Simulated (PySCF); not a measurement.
# C4H7B: electronic excitations at several levels of theory

How much do the electronic excitations of C4H7B (`BCC#CC`) depend on the level of theory, and what does each level cost?

The runs use PySCF 2.14.0, with density-fitted response routines of our own; the level of theory stands in each step. All values are computed, except where a source is named. Atoms are numbered from 0 throughout.

## 1. The molecule as given

12 atoms, charge 0, multiplicity 1; geometry from: GFN2-xTB.

Bonds of the start (Å): B0–C1 1.57, C1–C2 1.45, C2–C3 1.20, C3–C4 1.45, B0–H5 1.17, B0–H6 1.17, C1–H7 1.10, C1–H8 1.10, C4–H9 1.09, C4–H10 1.09, C4–H11 1.09.

## 2. Geometry optimisation at PBE0-D3(BJ)/def2-SVP

The job: settings as JSON, then the geometry in Å.

```
{"job": {"xc": "PBE0", "basis": "def2-SVP", "d3": "d3bj", "grid": 1, "kind": "geom"}, "charge": 0, "multiplicity": 1}
B     -1.913462    -0.289449    -1.523646
C     -0.380153    -0.607867    -1.389206
C      0.270799    -0.155859    -0.174217
C      0.801258     0.222608     0.831504
C      1.443264     0.680223     2.047066
H     -2.463542    -0.614393    -2.504036
H     -2.502170     0.252181    -0.671615
H      0.155932    -0.188490    -2.249946
H     -0.239072    -1.693220    -1.475653
H      2.435907     1.071312     1.822491
H      1.542443    -0.146657     2.750603
H      0.849994     1.468924     2.510629
```

Log:

```text
step   0  E = -181.03738893  max force = 0.021113
step   1  E = -181.04051048  max force = 0.001737
step   2  E = -181.04054072  max force = 0.000911
step   3  E = -181.04054934  max force = 0.000423
optimisation converged
```

Run time: 14 s. Hardware: 1 thread, shared host.

Step by step:

| step | energy from step 0 (eV) | largest force component (eV/Å) |
| --- | --- | --- |
| 0 | 0.0000 | 1.0857 |
| 1 | -0.0849 | 0.0893 |
| 2 | -0.0858 | 0.0468 |
| 3 | -0.0860 | 0.0218 |

Distances of close pairs at the start and the end, largest changes first:

| bond | before (Å) | after (Å) | change (Å) |
| --- | --- | --- | --- |
| B0–H5 | 1.170 | 1.210 | +0.040 |
| B0–H6 | 1.169 | 1.207 | +0.039 |
| C2–C3 | 1.198 | 1.213 | +0.014 |
| C1–H8 | 1.098 | 1.110 | +0.012 |
| C1–H7 | 1.097 | 1.109 | +0.012 |
| C4–H10 | 1.090 | 1.101 | +0.011 |
| C4–H9 | 1.090 | 1.101 | +0.011 |
| C4–H11 | 1.090 | 1.101 | +0.011 |

The next job starts from the end point, and lists it.

| at the end point | value |
| --- | --- |
| point group (found at 0.08 Å tolerance) | C1 |
| rotational constants (GHz, main isotopes) | 23.485, 2.094, 1.969 |
| dipole moment (D) | 0.57 |

## 3. TDDFT and polarisability: PBE0/aug-cc-pVDZ

The job: settings as JSON, then the geometry in Å.

```
{"job": {"kind": "uv", "xc": "PBE0", "basis": "aug-cc-pVDZ"}, "charge": 0, "multiplicity": 1}
B     -1.885376    -0.206071    -1.523702
C     -0.356444    -0.501983    -1.363790
C      0.313631    -0.055975    -0.152296
C      0.852008     0.326398     0.864684
C      1.501360     0.782410     2.084179
H     -2.429285    -0.558654    -2.545943
H     -2.531247     0.347521    -0.667036
H      0.143160    -0.102003    -2.269392
H     -0.249399    -1.598804    -1.497944
H      2.507778     1.179585     1.878037
H      1.611367    -0.040390     2.808019
H      0.921501     1.580479     2.574027
```

Level: TDDFT PBE0/aug-cc-pVDZ, vertical, gas phase, core orbitals frozen in the response.

Log:

```text
coarse grid: 9776 points
cycle   1  E = -181.1384140395  dE =  3.828e-01  |g| = 3.267e-01  |ddm| = 1.119e+01
cycle   2  E = -181.1457570556  dE = -7.343e-03  |g| = 2.884e-01  |ddm| = 2.575e+00
cycle   3  E = -181.1710504766  dE = -2.529e-02  |g| = 2.955e-02  |ddm| = 1.073e+00
cycle   4  E = -181.1712365280  dE = -1.861e-04  |g| = 1.753e-02  |ddm| = 1.584e-01
cycle   5  E = -181.1712937800  dE = -5.725e-05  |g| = 9.428e-03  |ddm| = 4.773e-02
cycle   6  E = -181.1713158187  dE = -2.204e-05  |g| = 1.428e-03  |ddm| = 1.980e-02
cycle   7  E = -181.1713163889  dE = -5.702e-07  |g| = 2.303e-04  |ddm| = 4.481e-03
final grid: 93648 points
cycle   8  E = -181.1806430312  dE = -1.946e-05  |g| = 6.114e-03  |ddm| = 3.065e-01
cycle   9  E = -181.1806429829  dE =  4.825e-08  |g| = 6.279e-03  |ddm| = 4.877e-02
cycle  10  E = -181.1806535308  dE = -1.055e-05  |g| = 5.785e-04  |ddm| = 2.159e-02
cycle  11  E = -181.1806535968  dE = -6.602e-08  |g| = 2.801e-04  |ddm| = 1.706e-03
cycle  12  E = -181.1806536162  dE = -1.937e-08  |g| = 5.885e-05  |ddm| = 6.220e-04
cycle  13  E = -181.1806536171  dE = -9.043e-10  |g| = 1.280e-05  |ddm| = 1.881e-04
converged SCF energy = -181.1806536171

Static polarisability (au): isotropic 65.628, principal 47.297 54.665 94.922

Singlet excitations
state   eV       nm        f      main configurations
  1   4.3031    288.1   0.00010   H->L 0.98
  2   4.6268    268.0   0.01122   H-1->L 1.00
  3   5.8993    210.2   0.00003   H-2->L 0.98
  4   5.9308    209.1   0.00796   H->L+1 0.96
  5   6.0822    203.8   0.00137   H-1->L+1 0.95
  6   6.3322    195.8   0.00011   H->L+6 0.41, H->L+8 0.14
  7   6.3536    195.1   0.01435   H->L+2 0.91
  8   6.4960    190.9   0.00110   H-1->L+2 0.78
  9   6.6757    185.7   0.00089   H->L+3 0.32, H-1->L+6 0.18, H->L+7 0.15
 10   6.8182    181.8   0.00143   H-1->L+3 0.34, H-1->L+7 0.19

Triplet excitations (Tamm-Dancoff, eV): 4.1049 4.4973 5.1027 5.2777
```

Wall time 18 s (1 thread, shared host).

Frontier orbitals and where they lie:

| orbital | eV | atoms |
| --- | --- | --- |
| HOMO−3 | -10.25 | B0 32 %, C1 29 %, H5 14 % |
| HOMO−2 | -9.35 | B0 46 %, H6 22 %, H5 16 % |
| HOMO−1 | -7.15 | C2 38 %, C3 38 %, C4 8 % |
| HOMO | -6.98 | C3 37 %, C2 36 %, C1 9 % |
| LUMO | -1.48 | B0 63 %, C1 14 %, H6 8 % |
| LUMO+1 | -0.03 | H10 16 %, H11 16 %, H9 16 % |
| LUMO+2 | 0.25 | B0 18 %, H8 13 %, H7 13 % |

With each of the 10 states as a Gaussian band of 0.4 eV half-width at 1/e, the curve within the window shown has maxima at 268 nm (ε 460), 197 nm (ε 820) L/(mol cm). Beyond the last state computed it falls off for lack of states. The curve at chosen wavelengths:

nm, ε (L/mol/cm) and a bar:
```
      174         63 ##
      180        207 ########
      187        517 ###################
      193        759 ############################
      200        799 ##############################
      206        662 #########################
      212        466 #################
      219        250 #########
      225        122 ####
      232         58 ##
      238         69 ##
      244        131 #####
      251        251 #########
      257        360 #############
      264        444 #################
      270        453 #################
      276        407 ###############
      283        313 ############
      289        225 ########
      296        139 #####
      302         85 ###
      308         49 ##
      315         24 #
      321         13 
      328          6 
      334          3
```

Further results of this job:

| property | computed |
| --- | --- |
| dipole moment (D) | 0.53 |
| polarisability (Å³) | 9.73 |
| HOMO–LUMO gap (eV) | 5.50 |
| −ε(HOMO) (eV) | 6.98 |

## 4. TDDFT and polarisability: PBE0/def2-TZVPD

Settings changed since step 3:

```diff
@@ -1,2 +1,2 @@
-{"job": {"kind": "uv", "xc": "PBE0", "basis": "aug-cc-pVDZ"}, "charge": 0, "multiplicity": 1}
+{"job": {"kind": "uv", "xc": "PBE0", "basis": "def2-TZVPD"}, "charge": 0, "multiplicity": 1}
 B     -1.885376    -0.206071    -1.523702
```

Level: TDDFT PBE0/def2-TZVPD, vertical, gas phase, core orbitals frozen in the response.

Log:

```text
coarse grid: 9776 points
cycle   1  E = -181.2011942935  dE =  3.521e-01  |g| = 3.714e-01  |ddm| = 6.614e+00
cycle   2  E = -181.2080818662  dE = -6.888e-03  |g| = 3.305e-01  |ddm| = 1.520e+00
cycle   3  E = -181.2387157408  dE = -3.063e-02  |g| = 3.552e-02  |ddm| = 6.291e-01
cycle   4  E = -181.2389913191  dE = -2.756e-04  |g| = 1.784e-02  |ddm| = 7.934e-02
cycle   5  E = -181.2390409832  dE = -4.966e-05  |g| = 1.128e-02  |ddm| = 2.271e-02
cycle   6  E = -181.2390711908  dE = -3.021e-05  |g| = 1.897e-03  |ddm| = 1.352e-02
cycle   7  E = -181.2390721163  dE = -9.255e-07  |g| = 3.380e-04  |ddm| = 3.626e-03
final grid: 93648 points
cycle   8  E = -181.2279716945  dE = -4.142e-05  |g| = 6.126e-03  |ddm| = 2.408e-01
cycle   9  E = -181.2279712416  dE =  4.529e-07  |g| = 6.268e-03  |ddm| = 1.513e-02
cycle  10  E = -181.2279809732  dE = -9.732e-06  |g| = 6.477e-04  |ddm| = 7.528e-03
cycle  11  E = -181.2279810227  dE = -4.943e-08  |g| = 4.589e-04  |ddm| = 1.035e-03
cycle  12  E = -181.2279810728  dE = -5.011e-08  |g| = 8.949e-05  |ddm| = 3.752e-04
cycle  13  E = -181.2279810748  dE = -2.025e-09  |g| = 1.487e-05  |ddm| = 1.518e-04
cycle  14  E = -181.2279810749  dE = -5.946e-11  |g| = 2.795e-06  |ddm| = 3.423e-05
converged SCF energy = -181.2279810749

Static polarisability (au): isotropic 65.550, principal 47.388 54.723 94.539

Singlet excitations
state   eV       nm        f      main configurations
  1   4.3291    286.4   0.00007   H->L 0.98
  2   4.6557    266.3   0.01094   H-1->L 1.00
  3   5.9219    209.4   0.00002   H-2->L 0.99
  4   6.1392    202.0   0.01322   H->L+1 0.94
  5   6.2697    197.8   0.00138   H-1->L+1 0.83, H->L+4 0.08
  6   6.3817    194.3   0.00019   H->L+4 0.75, H-1->L+1 0.11
  7   6.5751    188.6   0.00866   H->L+2 0.66, H-1->L+4 0.20, H->L+5 0.09
  8   6.6842    185.5   0.00277   H-1->L+2 0.64, H-1->L+5 0.19
  9   6.8689    180.5   0.01500   H-1->L+4 0.28, H->L+2 0.27, H->L+5 0.24
 10   6.9287    178.9   0.00430   H-3->L 0.96

Triplet excitations (Tamm-Dancoff, eV): 4.1262 4.5254 5.1207 5.2741
```

It took 28 s on 1 thread, shared host.

This run: HOMO -6.99 eV, LUMO -1.46 eV; lowest singlet 4.33 eV.

## 5. Excited states and response: PBE0/6-31+G*

Settings changed since step 4:

```diff
@@ -1,2 +1,2 @@
-{"job": {"kind": "uv", "xc": "PBE0", "basis": "def2-TZVPD"}, "charge": 0, "multiplicity": 1}
+{"job": {"kind": "uv", "xc": "PBE0", "basis": "6-31+G*"}, "charge": 0, "multiplicity": 1}
 B     -1.885376    -0.206071    -1.523702
```

With the program's defaults for keys left out, this is: TDDFT PBE0/6-31+G*, vertical, gas phase, core orbitals frozen in the response.

Log:

```text
coarse grid: 9776 points
cycle   1  E = -181.1715631060  dE =  3.706e-01  |g| = 3.434e-01  |ddm| = 4.830e+02
cycle   2  E = -181.1797974029  dE = -8.234e-03  |g| = 2.986e-01  |ddm| = 1.306e+01
cycle   3  E = -181.2067717287  dE = -2.697e-02  |g| = 2.903e-02  |ddm| = 8.151e+00
cycle   4  E = -181.2069526736  dE = -1.809e-04  |g| = 1.660e-02  |ddm| = 2.986e-01
cycle   5  E = -181.2070025329  dE = -4.986e-05  |g| = 9.242e-03  |ddm| = 5.264e-02
cycle   6  E = -181.2070237892  dE = -2.126e-05  |g| = 1.305e-03  |ddm| = 3.930e-02
cycle   7  E = -181.2070242778  dE = -4.886e-07  |g| = 1.929e-04  |ddm| = 5.301e-03
final grid: 93648 points
cycle   8  E = -181.1663281923  dE = -1.791e-05  |g| = 6.041e-03  |ddm| = 1.683e-01
cycle   9  E = -181.1663283093  dE = -1.170e-07  |g| = 6.204e-03  |ddm| = 1.176e-01
cycle  10  E = -181.1663386155  dE = -1.031e-05  |g| = 5.139e-04  |ddm| = 5.600e-02
cycle  11  E = -181.1663386657  dE = -5.023e-08  |g| = 2.688e-04  |ddm| = 3.512e-03
cycle  12  E = -181.1663386832  dE = -1.752e-08  |g| = 6.686e-05  |ddm| = 5.902e-04
cycle  13  E = -181.1663386844  dE = -1.158e-09  |g| = 1.174e-05  |ddm| = 6.797e-04
cycle  14  E = -181.1663386844  dE = -4.087e-11  |g| = 2.138e-06  |ddm| = 2.359e-04
converged SCF energy = -181.1663386844

Static polarisability (au): isotropic 59.101, principal 39.101 48.415 89.786

Singlet excitations
state   eV       nm        f      main configurations
  1   4.3505    285.0   0.00002   H->L 0.98
  2   4.6788    265.0   0.01159   H-1->L 1.00
  3   5.9945    206.8   0.00002   H-2->L 0.98
  4   6.1207    202.6   0.01784   H->L+1 0.94
  5   6.2521    198.3   0.00237   H-1->L+1 0.89
  6   6.4321    192.8   0.00019   H->L+4 0.64
  7   6.6108    187.5   0.01230   H->L+2 0.73, H-1->L+4 0.12
  8   6.7282    184.3   0.00564   H-1->L+2 0.66, H-1->L+7 0.13
  9   6.8733    180.4   0.00680   H-1->L+4 0.25, H->L+2 0.20, H->L+7 0.17
 10   6.9647    178.0   0.00447   H-3->L 0.93

Triplet excitations (Tamm-Dancoff, eV): 4.1568 4.5546 5.2484 5.2856
```

Run time: 8.6 s. Hardware: 1 thread, shared host.

Key values: HOMO -6.95 eV, LUMO -1.41 eV; lowest singlet 4.35 eV.

## 6. Comparing the runs: electronic excitations

Excitations and ground-state properties, with basis size and wall time:

| run | lowest singlet (eV) | brightest (eV) | f | gap (eV) | α (Å³) | μ (D) | functions | time |
| --- | --- | --- | --- | --- | --- | --- | --- | --- |
| PBE0/aug-cc-pVDZ | 4.30 | 6.35 | 0.014 | 5.50 | 9.73 | 0.53 | 178 | 18 s |
| PBE0/def2-TZVPD | 4.33 | 6.87 | 0.015 | 5.54 | 9.71 | 0.53 | 248 | 28 s |
| PBE0/6-31+G* | 4.35 | 6.12 | 0.018 | 5.54 | 8.76 | 0.52 | 104 | 8.6 s |

## 7. What came out

| quantity | value |
| --- | --- |
| point group | C1 |
| rotational constants (main isotopes) | 23.48, 2.09, 1.97 GHz |
| lowest singlet (PBE0/aug-cc-pVDZ) | 4.30 eV (288 nm), f = 0.000 |
| brightest single state of those computed | state 7, 6.35 eV, f = 0.014 |
| lowest triplet | 4.10 eV |
| range of the lowest singlet | 4.30 to 4.35 eV |

What this shows: Single values in the summary come from the first run of each kind that ended normally (PBE0/aug-cc-pVDZ), which need not be the best level. Relaxing lowered the energy by 0.086 eV in 3 steps; the bonded pair that moved most is B0–H5 (with another pair as far), from 1.170 to 1.210 Å. No frequency check was run at this level, so the end point may be a saddle. The first singlet state (HOMO→LUMO 0.98) lies at 4.30 eV and is dark; of the 10 states computed, the strongest absorption comes from state 7 at 6.35 eV. The lowest triplet lies 0.20 eV below the lowest singlet (triplets in Tamm-Dancoff, singlets in full TDDFT). The lowest singlet runs from 4.30 eV (PBE0/aug-cc-pVDZ) to 4.35 eV (PBE0/6-31+G*), while the orbital gap spans 5.50 to 5.54 eV. 
